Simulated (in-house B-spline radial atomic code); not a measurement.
# Rg⁸⁺: binding energies from hole states

Aim: the cost of two holes at once in Rg⁸⁺, against the sum of the two single holes.

Method: Dirac-Hartree-Fock, average of configuration, Fermi nucleus, basis-set limit. Code: in-house B-spline radial atomic code version 1.

## Step 1: The atom as given

| Item | Value |
| --- | --- |
| element | roentgenium (Z = 111) |
| charge | +8 |
| electrons | 103 |
| configuration | [Rn] 5f14 6d3 |
| Hamiltonian | Dirac-Coulomb |
| nucleus | Fermi, rms radius 6.052 fm |

Outer shells as boxes (Hund's rule):

[Rn] 5f14 6d3
```
[Rn] core
5f [↑↓][↑↓][↑↓][↑↓][↑↓][↑↓][↑↓]
6d [↑ ][↑ ][↑ ][  ][  ]
```

The boxes draw the filling by Hund's rule, which heavy ions in jj coupling don't follow; these runs average over all states of the configuration.

The configuration is taken from the isoelectronic series, and need not be the lowest at this charge.

The run's settings:

```ini
Z = 111
electrons = 103.0
configuration = [Rn] 5f14 6d3
hamiltonian = dirac
method = hf
spin_polarised = False
nucleus = fermi
rms_radius = 6.0522139476378785
mass_number = 282
atomic_mass = 282.169343
speed_of_light = 137.035999084
```

From the earlier run of the reference: total energy -46155.804650 hartree. Levels, eight at most:

| orbital | occupation | energy (eV) | <r> (bohr) |
| --- | --- | --- | --- |
| 5d5/2 | 6 | -389.63 | 0.6152 |
| 6s1/2 | 2 | -255.51 | 0.9500 |
| 6p1/2 | 2 | -212.73 | 1.005 |
| 5f5/2 | 6 | -193.93 | 0.7132 |
| 5f7/2 | 8 | -187.85 | 0.7294 |
| 6p3/2 | 4 | -166.45 | 1.196 |
| 6d3/2 | 1.2 | -116.00 | 1.414 |
| 6d5/2 | 1.8 | -111.84 | 1.474 |

Single holes known from earlier runs (ΔSCF): 2p3/2 26880.6 eV, 3s 10382.1 eV, 3p1/2 9872.88 eV, 3d5/2 6162.52 eV, 4f7/2 1075.22 eV, 5s 886.92 eV, 5p3/2 576.59 eV, 5d5/2 384.44 eV, 5f5/2 189.89 eV, 6s 253.81 eV.

## Step 2: The 5d5/2 and 5f5/2 holes

In configurations, a minus sign after the shell means j = l − 1/2 and a plus sign j = l + 1/2; the count of electrons follows.

The settings differ from step 1 so:

```diff
@@ -1,4 +1,4 @@
 Z = 111
-electrons = 103.0
-configuration = [Rn] 5f14 6d3
+electrons = 101.0
+configuration = 1s2 2s2 2p6 3s2 3p6 3d10 4s2 4p6 4d10 4f14 5s2 5p6 5d-4 5d+5 5f-5 5f+8 6s2 6p6 6d3
 hamiltonian = dirac
```

From the run's result record (rounded, not every field):

```text
{
  "status": "converged",
  "iterations": 10,
  "energy [hartree]": {"total": -46133.6885219, "kinetic": 65112.020126, "nuclear": -126468.094612, "coulomb": 15876.4075654, "exact_exchange": -654.02160126},
  "breit [hartree]": {"gaunt": 85.56576, "retardation": -8.68183, "frequency_dependence": -2.452258},
  "qed [hartree]": {"uehling": -28.96555, "wichmann_kroll": 1.82104},
  "recoil [hartree]": 0.04387686,
  "orbitals [hartree, bohr; first row names the columns]": [
    ["name", "occ", "eps", "<r>"],
    ["1s1/2", 2.0, -6906.9635, 0.0099944],
    ["2s1/2", 2.0, -1410.5582, 0.040982],
    ["2p1/2", 2.0, -1371.513, 0.031927],
    ["2p3/2", 4.0, -992.79097, 0.0451],
    ["3s1/2", 2.0, -385.45279, 0.10847],
    ["3p1/2", 2.0, -366.82316, 0.10044],
    ["3p3/2", 4.0, -274.83106, 0.12383],
    ["3d3/2", 4.0, -246.14553, 0.10573],
    ["3d5/2", 6.0, -230.3305, 0.11214],
    ["4s1/2", 2.0, -115.96483, 0.23294],
    ["4p1/2", 2.0, -106.90617, 0.22863],
    ["4p3/2", 4.0, -80.548098, 0.27057],
    ["4d3/2", 4.0, -66.496938, 0.26226],
    ["4d5/2", 6.0, -62.157557, 0.27394],
    ["4f5/2", 6.0, -43.740242, 0.25339],
    ["4f7/2", 8.0, -42.503893, 0.25834],
    ["5s1/2", 2.0, -35.068983, 0.4635],
    ["5p1/2", 2.0, -30.984031, 0.47174],
    ["5p3/2", 4.0, -23.461428, 0.55215],
    ["5d3/2", 4.0, -17.421679, 0.58451],
    ["5d5/2", 5.0, -16.387229, 0.60818],
    ["5f5/2", 5.0, -9.1016888, 0.69275],
    ["5f7/2", 8.0, -8.8310758, 0.70847],
    ["6s1/2", 2.0, -11.137794, 0.92849],
    ["6p1/2", 2.0, -9.5068787, 0.9762],
    ["6p3/2", 4.0, -7.6578709, 1.1483],
    ["6d3/2", 1.2, -5.6593482, 1.3232],
    ["6d5/2", 1.8, -5.4691101, 1.3757]
  ],
  "sum_r [bohr^k]": {"-1": 1140.162, "1": 41.69647, "2": 32.15232},
  "energy_minus_base [hartree]": 22.1161281
}
```

Wall time 1.6 s (1 thread, shared host).

energy_minus_base is the energy less that of the reference run.

## Step 3: The 4f7/2 and 6s holes

The run's settings:

```ini
Z = 111
electrons = 101.0
configuration = 1s2 2s2 2p6 3s2 3p6 3d10 4s2 4p6 4d10 4f-6 4f+7 5s2 5p6 5d10 5f14 6s1 6p6 6d3
hamiltonian = dirac
method = hf
spin_polarised = False
nucleus = fermi
rms_radius = 6.0522139476378785
mass_number = 282
atomic_mass = 282.169343
speed_of_light = 137.035999084
```

Main fields:

```text
{
  "status": "converged",
  "iterations": 10,
  "energy [hartree]": {"total": -46106.0489532, "kinetic": 65081.5715116, "nuclear": -126361.263846, "coulomb": 15825.5714376, "exact_exchange": -651.928056553},
  "breit [hartree]": {"gaunt": 85.55839, "retardation": -8.683246, "frequency_dependence": -2.454178},
  "qed [hartree]": {"uehling": -28.95654, "wichmann_kroll": 1.820544},
  "recoil [hartree]": 0.04386867,
  "orbitals [hartree, bohr; first row names the columns]": [
    ["name", "occ", "eps", "<r>"],
    ["1s1/2", 2.0, -6907.8623, 0.0099944],
    ["2s1/2", 2.0, -1411.4852, 0.040984],
    ["2p1/2", 2.0, -1372.4284, 0.031928],
    ["2p3/2", 4.0, -993.7384, 0.045102],
    ["3s1/2", 2.0, -386.46998, 0.10846],
    ["3p1/2", 2.0, -367.86492, 0.10044],
    ["3p3/2", 4.0, -275.81905, 0.1238],
    ["3d3/2", 4.0, -247.20097, 0.10573],
    ["3d5/2", 6.0, -231.29687, 0.11209],
    ["4s1/2", 2.0, -116.69172, 0.23255],
    ["4p1/2", 2.0, -107.68266, 0.22818],
    ["4p3/2", 4.0, -81.122688, 0.26983],
    ["4d3/2", 4.0, -67.160395, 0.26132],
    ["4d5/2", 6.0, -62.684105, 0.27266],
    ["4f5/2", 6.0, -44.495632, 0.25159],
    ["4f7/2", 7.0, -43.177708, 0.2586],
    ["5s1/2", 2.0, -35.225544, 0.46246],
    ["5p1/2", 2.0, -31.153859, 0.46983],
    ["5p3/2", 4.0, -23.583264, 0.54951],
    ["5d3/2", 4.0, -17.532042, 0.58144],
    ["5d5/2", 6.0, -16.404636, 0.60565],
    ["5f5/2", 6.0, -9.114714, 0.68846],
    ["5f7/2", 8.0, -8.8606109, 0.70222],
    ["6s1/2", 1.0, -11.149408, 0.92724],
    ["6p1/2", 2.0, -9.4137942, 0.97754],
    ["6p3/2", 4.0, -7.589139, 1.1532],
    ["6d3/2", 1.2, -5.6498208, 1.325],
    ["6d5/2", 1.8, -5.4617803, 1.3772]
  ],
  "sum_r [bohr^k]": {"-1": 1139.199, "1": 41.69114, "2": 31.9734},
  "energy_minus_base [hartree]": 49.7556968
}
```

It took 1.6 s on 1 thread, shared host.

## Step 4: The 2p3/2 and 3d5/2 holes

The run's settings:

```ini
Z = 111
electrons = 101.0
configuration = 1s2 2s2 2p-2 2p+3 3s2 3p6 3d-4 3d+5 4s2 4p6 4d10 4f14 5s2 5p6 5d10 5f14 6s2 6p6 6d3
hamiltonian = dirac
method = hf
spin_polarised = False
nucleus = fermi
rms_radius = 6.0522139476378785
mass_number = 282
atomic_mass = 282.169343
speed_of_light = 137.035999084
```

Main fields:

```text
{
  "status": "converged",
  "iterations": 10,
  "energy [hartree]": {"total": -44935.2078276, "kinetic": 63911.7602771, "nuclear": -123619.319137, "coulomb": 15390.0821371, "exact_exchange": -617.731104838},
  "breit [hartree]": {"gaunt": 80.24889, "retardation": -7.85072, "frequency_dependence": -1.925854},
  "qed [hartree]": {"uehling": -29.03166, "wichmann_kroll": 1.824185},
  "recoil [hartree]": 0.04510996,
  "orbitals [hartree, bohr; first row names the columns]": [
    ["name", "occ", "eps", "<r>"],
    ["1s1/2", 2.0, -6932.207, 0.0099915],
    ["2s1/2", 2.0, -1428.4777, 0.04087],
    ["2p1/2", 2.0, -1392.7925, 0.031815],
    ["2p3/2", 3.0, -1011.2233, 0.04505],
    ["3s1/2", 2.0, -394.68329, 0.10764],
    ["3p1/2", 2.0, -377.19391, 0.099478],
    ["3p3/2", 4.0, -282.67914, 0.12248],
    ["3d3/2", 4.0, -255.95955, 0.10422],
    ["3d5/2", 5.0, -239.18191, 0.11116],
    ["4s1/2", 2.0, -119.53859, 0.22999],
    ["4p1/2", 2.0, -110.72844, 0.22517],
    ["4p3/2", 4.0, -83.361513, 0.26633],
    ["4d3/2", 4.0, -69.614098, 0.25667],
    ["4d5/2", 6.0, -64.927587, 0.26765],
    ["4f5/2", 6.0, -46.573699, 0.24575],
    ["4f7/2", 8.0, -45.104234, 0.25133],
    ["5s1/2", 2.0, -36.046452, 0.4562],
    ["5p1/2", 2.0, -31.97986, 0.46304],
    ["5p3/2", 4.0, -24.157649, 0.54212],
    ["5d3/2", 4.0, -18.085909, 0.57034],
    ["5d5/2", 6.0, -16.88459, 0.59471],
    ["5f5/2", 6.0, -9.4241058, 0.67052],
    ["5f7/2", 8.0, -9.145322, 0.68591],
    ["6s1/2", 2.0, -11.279235, 0.91692],
    ["6p1/2", 2.0, -9.6463565, 0.96229],
    ["6p3/2", 4.0, -7.7459371, 1.1345],
    ["6d3/2", 1.2, -5.7407877, 1.3024],
    ["6d5/2", 1.8, -5.5390091, 1.3558]
  ],
  "sum_r [bohr^k]": {"-1": 1114.5, "1": 41.93737, "2": 31.79747},
  "energy_minus_base [hartree]": 1220.59682
}
```

Wall time 1.6 s (1 thread, shared host).

## Step 5: The 3p1/2 and 5p3/2 holes

The run's settings:

```ini
Z = 111
electrons = 101.0
configuration = 1s2 2s2 2p6 3s2 3p-1 3p+4 3d10 4s2 4p6 4d10 4f14 5s2 5p-2 5p+3 5d10 5f14 6s2 6p6 6d3
hamiltonian = dirac
method = hf
spin_polarised = False
nucleus = fermi
rms_radius = 6.0522139476378785
mass_number = 282
atomic_mass = 282.169343
speed_of_light = 137.035999084
```

Main fields:

```text
{
  "status": "converged",
  "iterations": 10,
  "energy [hartree]": {"total": -45770.4562169, "kinetic": 64398.1721026, "nuclear": -125196.194968, "coulomb": 15665.9361313, "exact_exchange": -638.369483078},
  "breit [hartree]": {"gaunt": 83.66087, "retardation": -8.508137, "frequency_dependence": -2.504763},
  "qed [hartree]": {"uehling": -28.8305, "wichmann_kroll": 1.810485},
  "recoil [hartree]": 0.04470525,
  "orbitals [hartree, bohr; first row names the columns]": [
    ["name", "occ", "eps", "<r>"],
    ["1s1/2", 2.0, -6916.7509, 0.0099923],
    ["2s1/2", 2.0, -1417.3394, 0.040948],
    ["2p1/2", 2.0, -1378.2277, 0.031928],
    ["2p3/2", 4.0, -999.34079, 0.04505],
    ["3s1/2", 2.0, -389.03722, 0.10821],
    ["3p1/2", 1.0, -371.58909, 0.10044],
    ["3p3/2", 4.0, -278.44925, 0.12338],
    ["3d3/2", 4.0, -249.82074, 0.10525],
    ["3d5/2", 6.0, -234.41174, 0.11158],
    ["4s1/2", 2.0, -117.71024, 0.23166],
    ["4p1/2", 2.0, -108.59255, 0.22708],
    ["4p3/2", 4.0, -81.963196, 0.26889],
    ["4d3/2", 4.0, -68.012857, 0.2598],
    ["4d5/2", 6.0, -63.611437, 0.27096],
    ["4f5/2", 6.0, -45.262651, 0.24955],
    ["4f7/2", 8.0, -44.003799, 0.25455],
    ["5s1/2", 2.0, -35.502773, 0.45956],
    ["5p1/2", 2.0, -31.468893, 0.46765],
    ["5p3/2", 3.0, -23.885659, 0.54948],
    ["5d3/2", 4.0, -17.800039, 0.57745],
    ["5d5/2", 6.0, -16.605545, 0.60173],
    ["5f5/2", 6.0, -9.3134809, 0.67993],
    ["5f7/2", 8.0, -9.0517874, 0.69438],
    ["6s1/2", 2.0, -11.215216, 0.9225],
    ["6p1/2", 2.0, -9.5819861, 0.96904],
    ["6p3/2", 4.0, -7.7014976, 1.1388],
    ["6d3/2", 1.2, -5.7052006, 1.3116],
    ["6d5/2", 1.8, -5.50906, 1.364]
  ],
  "sum_r [bohr^k]": {"-1": 1128.701, "1": 41.86337, "2": 32.04863},
  "energy_minus_base [hartree]": 385.348433
}
```

It took 1.6 s on 1 thread, shared host.

## Step 6: The 2p3/2 and 3s holes

The run's settings:

```ini
Z = 111
electrons = 101.0
configuration = 1s2 2s2 2p-2 2p+3 3s1 3p6 3d10 4s2 4p6 4d10 4f14 5s2 5p6 5d10 5f14 6s2 6p6 6d3
hamiltonian = dirac
method = hf
spin_polarised = False
nucleus = fermi
rms_radius = 6.0522139476378785
mass_number = 282
atomic_mass = 282.169343
speed_of_light = 137.035999084
```

Main fields:

```text
{
  "status": "converged",
  "iterations": 10,
  "energy [hartree]": {"total": -44779.6251834, "kinetic": 63383.245799, "nuclear": -122929.939314, "coulomb": 15379.6358822, "exact_exchange": -612.567550481},
  "breit [hartree]": {"gaunt": 79.61547, "retardation": -7.780725, "frequency_dependence": -1.95272},
  "qed [hartree]": {"uehling": -28.52384, "wichmann_kroll": 1.795254},
  "recoil [hartree]": 0.04424123,
  "orbitals [hartree, bohr; first row names the columns]": [
    ["name", "occ", "eps", "<r>"],
    ["1s1/2", 2.0, -6934.4622, 0.0099908],
    ["2s1/2", 2.0, -1428.6202, 0.040885],
    ["2p1/2", 2.0, -1393.5916, 0.031798],
    ["2p3/2", 3.0, -1011.7329, 0.045039],
    ["3s1/2", 1.0, -395.16908, 0.10789],
    ["3p1/2", 2.0, -376.70108, 0.099456],
    ["3p3/2", 4.0, -282.44489, 0.12251],
    ["3d3/2", 4.0, -255.76895, 0.10423],
    ["3d5/2", 6.0, -239.05851, 0.11065],
    ["4s1/2", 2.0, -119.40964, 0.22989],
    ["4p1/2", 2.0, -110.72706, 0.22516],
    ["4p3/2", 4.0, -83.345092, 0.26632],
    ["4d3/2", 4.0, -69.598304, 0.25668],
    ["4d5/2", 6.0, -64.967902, 0.26797],
    ["4f5/2", 6.0, -46.551487, 0.24581],
    ["4f7/2", 8.0, -45.170804, 0.25107],
    ["5s1/2", 2.0, -36.015013, 0.45635],
    ["5p1/2", 2.0, -31.978521, 0.46302],
    ["5p3/2", 4.0, -24.153694, 0.54213],
    ["5d3/2", 4.0, -18.080847, 0.57041],
    ["5d5/2", 6.0, -16.891991, 0.59457],
    ["5f5/2", 6.0, -9.4183876, 0.67078],
    ["5f7/2", 8.0, -9.1548608, 0.68538],
    ["6s1/2", 2.0, -11.271121, 0.91736],
    ["6p1/2", 2.0, -9.64624, 0.96231],
    ["6p3/2", 4.0, -7.7450959, 1.1346],
    ["6d3/2", 1.2, -5.7401235, 1.3025],
    ["6d5/2", 1.8, -5.5404686, 1.3555]
  ],
  "sum_r [bohr^k]": {"-1": 1108.273, "1": 41.93602, "2": 31.79355},
  "energy_minus_base [hartree]": 1376.17947
}
```

Run time: 1.6 s. Hardware: 1 thread, shared host.

## Step 7: The 4f7/2 and 5s holes

The run's settings:

```ini
Z = 111
electrons = 101.0
configuration = 1s2 2s2 2p6 3s2 3p6 3d10 4s2 4p6 4d10 4f-6 4f+7 5s1 5p6 5d10 5f14 6s2 6p6 6d3
hamiltonian = dirac
method = hf
spin_polarised = False
nucleus = fermi
rms_radius = 6.0522139476378785
mass_number = 282
atomic_mass = 282.169343
speed_of_light = 137.035999084
```

Main fields:

```text
{
  "status": "converged",
  "iterations": 10,
  "energy [hartree]": {"total": -46082.2513778, "kinetic": 65035.8630244, "nuclear": -126249.721484, "coulomb": 15781.1692455, "exact_exchange": -649.562163788},
  "breit [hartree]": {"gaunt": 85.4963, "retardation": -8.675494, "frequency_dependence": -2.456024},
  "qed [hartree]": {"uehling": -28.92637, "wichmann_kroll": 1.818843},
  "recoil [hartree]": 0.04384285,
  "orbitals [hartree, bohr; first row names the columns]": [
    ["name", "occ", "eps", "<r>"],
    ["1s1/2", 2.0, -6908.6382, 0.0099944],
    ["2s1/2", 2.0, -1412.1436, 0.040984],
    ["2p1/2", 2.0, -1373.1276, 0.031927],
    ["2p3/2", 4.0, -994.40533, 0.0451],
    ["3s1/2", 2.0, -387.0508, 0.10847],
    ["3p1/2", 2.0, -368.47407, 0.10044],
    ["3p3/2", 4.0, -276.41337, 0.12379],
    ["3d3/2", 4.0, -247.80932, 0.10572],
    ["3d5/2", 6.0, -231.90086, 0.11208],
    ["4s1/2", 2.0, -117.1956, 0.23268],
    ["4p1/2", 2.0, -108.22659, 0.2281],
    ["4p3/2", 4.0, -81.638364, 0.26957],
    ["4d3/2", 4.0, -67.693045, 0.2611],
    ["4d5/2", 6.0, -63.208776, 0.27238],
    ["4f5/2", 6.0, -45.036683, 0.25129],
    ["4f7/2", 7.0, -43.715956, 0.25828],
    ["5s1/2", 1.0, -35.689557, 0.46233],
    ["5p1/2", 2.0, -31.372638, 0.46867],
    ["5p3/2", 4.0, -23.772508, 0.54868],
    ["5d3/2", 4.0, -17.785935, 0.57869],
    ["5d5/2", 6.0, -16.646248, 0.60265],
    ["5f5/2", 6.0, -9.3320264, 0.68017],
    ["5f7/2", 8.0, -9.0701691, 0.69351],
    ["6s1/2", 2.0, -11.203331, 0.92166],
    ["6p1/2", 2.0, -9.5830325, 0.96904],
    ["6p3/2", 4.0, -7.6969261, 1.1418],
    ["6d3/2", 1.2, -5.697759, 1.3134],
    ["6d5/2", 1.8, -5.5038173, 1.3657]
  ],
  "sum_r [bohr^k]": {"-1": 1138.194, "1": 41.88598, "2": 32.17605},
  "energy_minus_base [hartree]": 73.5532722
}
```

Run time: 1.6 s. Hardware: 1 thread, shared host.

## Step 8: What the holes cost

| two holes | ΔSCF (eV) | less the two single holes (eV) |
| --- | --- | --- |
| 5d5/2 and 5f5/2 | 601.81 | 27.48 |
| 4f7/2 and 6s | 1353.92 | 24.89 |
| 2p3/2 and 3d5/2 | 33214.1 | 171.04 |
| 3p1/2 and 5p3/2 | 10485.9 | 36.40 |
| 2p3/2 and 3s | 37447.8 | 185.04 |
| 4f7/2 and 5s | 2001.49 | 39.34 |

Two holes cost more than the sum of each, because the second electron leaves a more charged ion. The excess runs from 24.9 eV (4f7/2 and 6s) to 185.0 eV (2p3/2 and 3s); it tends to be largest where both holes are compact. Two partly filled shells share a symmetry and can mix in the average, which may lower the energy, in these hole states: 5d5/2 and 5f5/2; 2p3/2 and 3d5/2; 3d5/2; 5d5/2. Values are for the free ion, measured from the vacuum level.
